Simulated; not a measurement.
# Si127B: the cost of one run

Method: density functional theory, PAW datasets, plane waves.

2 further runs of the same task are left out: 2 for a known fault of the program.

**1. The system as built**

128 atoms (127 Si, 1 B); a = 15.366 Å, b = 15.366 Å, c = 15.366 Å, α = 60.00°, β = 60.00°, γ = 60.00°. All atoms were shaken off their sites by about 0.02 Å along each axis. Defect site 1: (0.500, 0.500, 0.500).

Plan of the steps: (2) PBEsol relaxation at the single k point (¼, ¼, ¼), on 1 × NVIDIA GB300 Max-Q with 32 threads of Arm Neoverse-V2; (3) HSE06 single point at the single k point (¼, ¼, ¼), on 1 × NVIDIA GB300 Max-Q with 32 threads of Arm Neoverse-V2; (4) r²SCAN single point at the single k point (¼, ¼, ¼), on 1 × NVIDIA GB300 Max-Q with 32 threads of Arm Neoverse-V2.

**2. Relaxing the atoms with PBEsol**

Contents of in.yaml:

```yaml
crystal:
  lattice:
    - [0.000000, 10.865579, 10.865579]
    - [10.865579, 0.000000, 10.865579]
    - [10.865579, 10.865579, 0.000000]
  atoms:
    - { symbol: Si, position: [0.999529, 0.002479, 0.999369] }
    - { symbol: Si, position: [0.497873, 0.999608, 0.000369] }
    - { symbol: Si, position: [0.003168, 0.496866, 0.998966] }
    - { symbol: Si, position: [0.000949, 0.999027, 0.500413] }
    - { symbol: Si, position: [0.253808, 0.249030, 0.250563] }
    - { symbol: Si, position: [0.499445, 0.500087, 0.000759] }
    - { symbol: Si, position: [0.499572, 0.998498, 0.501547] }
    - { symbol: Si, position: [0.750870, 0.249823, 0.249958] }
    - { symbol: Si, position: [0.998378, 0.501980, 0.500410] }
    - { symbol: Si, position: [0.249369, 0.749086, 0.251112] }
    - { symbol: Si, position: [0.248381, 0.252102, 0.749664] }
    - { symbol: Si, position: [0.751949, 0.747469, 0.248884] }
    - { symbol: Si, position: [0.750876, 0.247616, 0.749719] }
    - { symbol: Si, position: [0.249252, 0.753499, 0.747508] }
    - { symbol: Si, position: [0.748527, 0.750147, 0.751387] }
    - { symbol: Si, position: [0.063001, 0.063598, 0.062133] }
    - { symbol: Si, position: [0.560731, 0.064877, 0.063895] }
    - { symbol: Si, position: [0.063868, 0.564464, 0.061699] }
    - { symbol: Si, position: [0.061123, 0.060383, 0.565202] }
    - { symbol: Si, position: [0.313386, 0.311485, 0.315001] }
    - { symbol: Si, position: [0.560761, 0.561547, 0.063356] }
    - { symbol: Si, position: [0.563306, 0.060276, 0.562267] }
    - { symbol: Si, position: [0.813874, 0.312804, 0.311360] }
    - { symbol: Si, position: [0.064050, 0.561465, 0.561434] }
    - { symbol: Si, position: [0.314837, 0.812353, 0.311342] }
    - { symbol: Si, position: [0.311018, 0.312643, 0.812124] }
    - { symbol: Si, position: [0.562805, 0.559142, 0.561742] }
    - { symbol: Si, position: [0.808762, 0.813547, 0.313730] }
    - { symbol: Si, position: [0.813677, 0.312179, 0.812905] }
    - { symbol: Si, position: [0.311996, 0.812631, 0.813606] }
    - { symbol: Si, position: [0.814706, 0.811948, 0.811924] }
    - { symbol: Si, position: [0.998378, 0.002858, 0.249484] }
    - { symbol: Si, position: [0.249903, 0.249148, 0.000247] }
    - { symbol: Si, position: [0.499643, 0.998396, 0.249501] }
    - { symbol: Si, position: [0.748161, 0.252274, 0.999082] }
    - { symbol: Si, position: [0.997485, 0.500980, 0.250146] }
    - { symbol: Si, position: [0.251076, 0.750297, 0.996912] }
    - { symbol: Si, position: [0.999121, 0.001608, 0.750285] }
    - { symbol: Si, position: [0.250436, 0.252174, 0.498822] }
    - { symbol: Si, position: [0.498791, 0.502887, 0.247782] }
    - { symbol: Si, position: [0.751177, 0.748138, 0.999844] }
    - { symbol: Si, position: [0.501926, 0.998894, 0.750641] }
    - { symbol: Si, position: [0.749519, 0.251132, 0.499772] }
    - { symbol: Si, position: [0.000318, 0.501584, 0.748991] }
    - { symbol: Si, position: [0.250920, 0.748724, 0.500713] }
    - { symbol: Si, position: [0.498565, 0.501685, 0.751847] }
    - { symbol: Si, position: [0.749332, 0.751125, 0.501300] }
    - { symbol: Si, position: [0.061548, 0.065129, 0.311112] }
    - { symbol: Si, position: [0.312196, 0.312952, 0.061831] }
    - { symbol: Si, position: [0.561793, 0.061797, 0.313868] }
    - { symbol: Si, position: [0.808924, 0.311932, 0.066223] }
    - { symbol: Si, position: [0.063643, 0.564733, 0.312926] }
    - { symbol: Si, position: [0.312051, 0.812673, 0.063021] }
    - { symbol: Si, position: [0.060692, 0.062794, 0.814526] }
    - { symbol: Si, position: [0.311728, 0.312704, 0.564002] }
    - { symbol: Si, position: [0.561970, 0.562657, 0.314741] }
    - { symbol: Si, position: [0.812215, 0.812023, 0.061548] }
    - { symbol: Si, position: [0.561749, 0.063845, 0.811805] }
    - { symbol: Si, position: [0.809439, 0.312687, 0.563565] }
    - { symbol: Si, position: [0.062238, 0.560846, 0.813989] }
    - { symbol: Si, position: [0.313963, 0.813265, 0.561338] }
    - { symbol: Si, position: [0.563267, 0.562519, 0.812341] }
    - { symbol: Si, position: [0.811827, 0.816214, 0.558605] }
    - { symbol: Si, position: [0.999008, 0.251039, 0.999701] }
    - { symbol: Si, position: [0.245842, 0.002725, 0.252622] }
    - { symbol: Si, position: [0.500429, 0.250503, 0.999657] }
    - { symbol: Si, position: [0.751072, 0.000004, 0.249048] }
    - { symbol: Si, position: [0.000155, 0.748016, 0.999968] }
    - { symbol: Si, position: [0.000483, 0.250419, 0.499704] }
    - { symbol: Si, position: [0.247791, 0.500796, 0.249139] }
    - { symbol: Si, position: [0.499812, 0.750142, 0.997289] }
    - { symbol: Si, position: [0.249142, 0.999994, 0.750703] }
    - { symbol: Si, position: [0.500779, 0.248245, 0.500490] }
    - { symbol: Si, position: [0.751444, 0.499848, 0.248533] }
    - { symbol: Si, position: [0.748846, 0.000044, 0.749532] }
    - { symbol: Si, position: [0.001613, 0.750636, 0.498401] }
    - { symbol: Si, position: [0.249634, 0.502273, 0.748488] }
    - { symbol: Si, position: [0.500442, 0.750336, 0.499222] }
    - { symbol: Si, position: [0.748658, 0.500332, 0.750413] }
    - { symbol: Si, position: [0.062911, 0.311869, 0.062422] }
    - { symbol: Si, position: [0.312769, 0.061898, 0.313009] }
    - { symbol: Si, position: [0.559878, 0.313415, 0.065000] }
    - { symbol: Si, position: [0.813258, 0.063466, 0.314260] }
    - { symbol: Si, position: [0.062005, 0.812987, 0.063716] }
    - { symbol: Si, position: [0.062389, 0.314726, 0.562041] }
    - { symbol: Si, position: [0.312536, 0.561364, 0.315227] }
    - { symbol: Si, position: [0.563525, 0.812514, 0.062237] }
    - { symbol: Si, position: [0.313662, 0.066537, 0.809588] }
    - { symbol: Si, position: [0.561244, 0.314748, 0.559331] }
    - { symbol: Si, position: [0.814640, 0.564604, 0.309233] }
    - { symbol: Si, position: [0.809861, 0.066846, 0.810182] }
    - { symbol: Si, position: [0.064501, 0.812497, 0.561630] }
    - { symbol: Si, position: [0.312647, 0.564988, 0.811012] }
    - { symbol: Si, position: [0.562974, 0.810487, 0.564387] }
    - { symbol: Si, position: [0.809315, 0.563378, 0.813552] }
    - { symbol: Si, position: [0.248860, 0.001435, 0.999661] }
    - { symbol: Si, position: [0.752063, 0.001142, 0.997935] }
    - { symbol: Si, position: [0.999046, 0.251665, 0.249145] }
    - { symbol: Si, position: [0.248384, 0.499850, 0.000364] }
    - { symbol: Si, position: [0.250292, 0.001797, 0.498453] }
    - { symbol: Si, position: [0.501054, 0.249084, 0.251748] }
    - { symbol: Si, position: [0.750194, 0.499628, 0.999654] }
    - { symbol: Si, position: [0.747498, 0.000791, 0.499183] }
    - { symbol: Si, position: [0.000164, 0.751132, 0.250115] }
    - { symbol: Si, position: [0.996744, 0.253154, 0.750628] }
    - { symbol: Si, position: [0.251684, 0.501844, 0.498757] }
    - { symbol: Si, position: [0.500379, 0.751732, 0.248624] }
    - { symbol: Si, position: [0.504476, 0.245267, 0.750061] }
    - { symbol: Si, position: [0.747956, 0.502875, 0.500493] }
    - { symbol: Si, position: [0.997243, 0.751524, 0.750395] }
    - { symbol: Si, position: [0.495856, 0.752676, 0.750966] }
    - { symbol: Si, position: [0.311379, 0.063798, 0.059595] }
    - { symbol: Si, position: [0.812390, 0.063729, 0.063515] }
    - { symbol: Si, position: [0.062639, 0.309926, 0.313057] }
    - { symbol: Si, position: [0.313222, 0.564549, 0.061733] }
    - { symbol: Si, position: [0.311212, 0.061691, 0.564348] }
    - { symbol: Si, position: [0.560903, 0.315774, 0.310843] }
    - { symbol: Si, position: [0.810975, 0.561185, 0.064110] }
    - { symbol: Si, position: [0.813626, 0.061281, 0.563568] }
    - { symbol: Si, position: [0.063319, 0.808665, 0.310881] }
    - { symbol: Si, position: [0.064646, 0.311602, 0.810835] }
    - { symbol: Si, position: [0.312064, 0.563281, 0.563675] }
    - { symbol: Si, position: [0.562839, 0.816005, 0.310228] }
    - { symbol: Si, position: [0.560186, 0.312484, 0.813347] }
    - { symbol: Si, position: [0.813995, 0.564172, 0.562100] }
    - { symbol: Si, position: [0.062951, 0.810994, 0.812976] }
    - { symbol: Si, position: [0.561686, 0.812461, 0.812173] }
    - { symbol: B, position: [0.501082, 0.500783, 0.500377] }
  symmetry: { detect: false }
kpoints:
  mp_grid: { grid: [1, 1, 1], shift: [0.25, 0.25, 0.25] }
hamiltonian:
  xc: pbesol
total_charge: 1
scf:
  occupations: { method: fermi_dirac, width: 0.01 }
relax:
  f_tol: 0.03
  max_steps: 80
  escape_saddle: false
  adjacent_minimum: "off"
output:
  forces: true
  eigenvalues: true
  populations: true
  charged_corrections: { epsilon: 11.7 }
```

Run with:

```
> dft run in.yaml --threads 32 --pin off --max-ram 171000MiB --runs-dir r --events-out ev --progress --plain --backend cuda --devices 0,
```

What time and memory should one allow on 1 × NVIDIA GB300 Max-Q with 32 threads of Arm Neoverse-V2, shared host?

About 13 s, with a peak of 2.2 GiB on the host.
